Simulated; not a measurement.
# Ta3O: the cost of one run

Method: DFT PBE, scalar-relativistic, plane waves, PAW.

4 further runs of the same task are left out: 4 set aside as unsound or not needed. Runs told in other sessions of the task aren't counted.

### 1 The starting structure

The structure is monoclinic, space group Cm (No. 8). The conventional cell has a = 3.319 Å, b = 4.694 Å, c = 20.027 Å, α = 90.00°, β = 90.00°, γ = 90.00°. Around Ta (site symmetry m) lie 6 Ta at 2.81 to 2.87 Å. Ta (site symmetry m) has 8 Ta at 2.81 to 2.87 Å in its first shell of neighbours. Around Ta (site symmetry m) lie 1 O at 1.88 Å. Around O (site symmetry m) lie 1 Ta at 1.88 Å.

As a file:

```cif
data_structure
_symmetry_space_group_name_H-M 'P 1'
_symmetry_Int_Tables_number 1
_cell_length_a 2.8743
_cell_length_b 2.8743
_cell_length_c 20.0267
_cell_angle_alpha 90.000
_cell_angle_beta 90.000
_cell_angle_gamma 109.471
_cell_volume 155.99
loop_
_atom_site_label
_atom_site_type_symbol
_atom_site_fract_x
_atom_site_fract_y
_atom_site_fract_z
_atom_site_occupancy
Ta1 Ta 0.50000 0.50000 0.19973 1
Ta2 Ta 0.00000 0.00000 0.31277 1
Ta3 Ta 0.50000 0.50000 0.42577 1
O1 O 0.66667 0.66667 0.51565 1
```

This is the geometry of the first run shown, built on a cell relaxed beforehand with the same method.

### 2 What is varied

Atoms count from 1 in the order of the input.

O is moved over the surface cell; relaxed at each place: the height of the adsorbate's atoms; substrate rigid; the origin of the map has the adsorbate above Ta3.

- position of O4 along the first surface vector, from above Ta3: 6 values from 0.000 to 0.833, periodic
- position of O4 along the second surface vector, from above Ta3: 6 values from 0.000 to 0.833, periodic

Relaxed at each point: the height of the adsorbate's atoms; substrate rigid. Points are written as (first, second).

The two vectors of the plane (Å): (2.874, 0.000, 0.000); (-0.958, 2.710, 0.000).

### 3 The run at (1/6, 1/6) of the map's two axes

input.yaml

```yaml
crystal:
  lattice:
    - [2.8743098524, 0.0, 0.0]
    - [-0.9581032841, 2.7099253172, 0.0]
    - [0.0, 0.0, 20.026689704]
  atoms:
    - { symbol: Ta, position: [0.5, 0.5, 0.1997334587] }
    - { symbol: Ta, position: [0.0, 0.0, 0.3127671377] }
    - { symbol: Ta, position: [0.5, 0.5, 0.4257663064] }
    - { symbol: O, position: [0.6666666667, 0.6666666667, 0.5156463628] }
basis:
  ecutwfc: 420
kpoints:
  mp_grid: { grid: [10, 10, 1] }
hamiltonian:
  xc: pbe
  pseudopotentials: { kind: paw, paw: { folder: soft_1 } }
scf:
  occupations: { method: gaussian, width: 0.1 }
output:
  forces: true
  eigenvalues: true
  write_density: true
  write_potential: true
  elf: true
  volumetric_format: npy
relax:
  adjacent_minimum: "off"
  f_tol: 0.025
  max_steps: 16
  constraints: [{ sites: [0, 1, 2] }, { sites: [3], fix: xy }]
efield:
  axis: 3
  dipole_correction: true
  ramp_width: 0.04
```

The run is started by

```sh
> dft run input.yaml --threads 1 --pin off --max-ram 3072MiB --backend cpu --events-out ev --progress --plain --runs-dir out
```

**Question.** How long does this run take on 1 thread of Arm Neoverse V2, shared host, and how much memory does it need?

About 55 s, with a peak of 0.4 GiB.
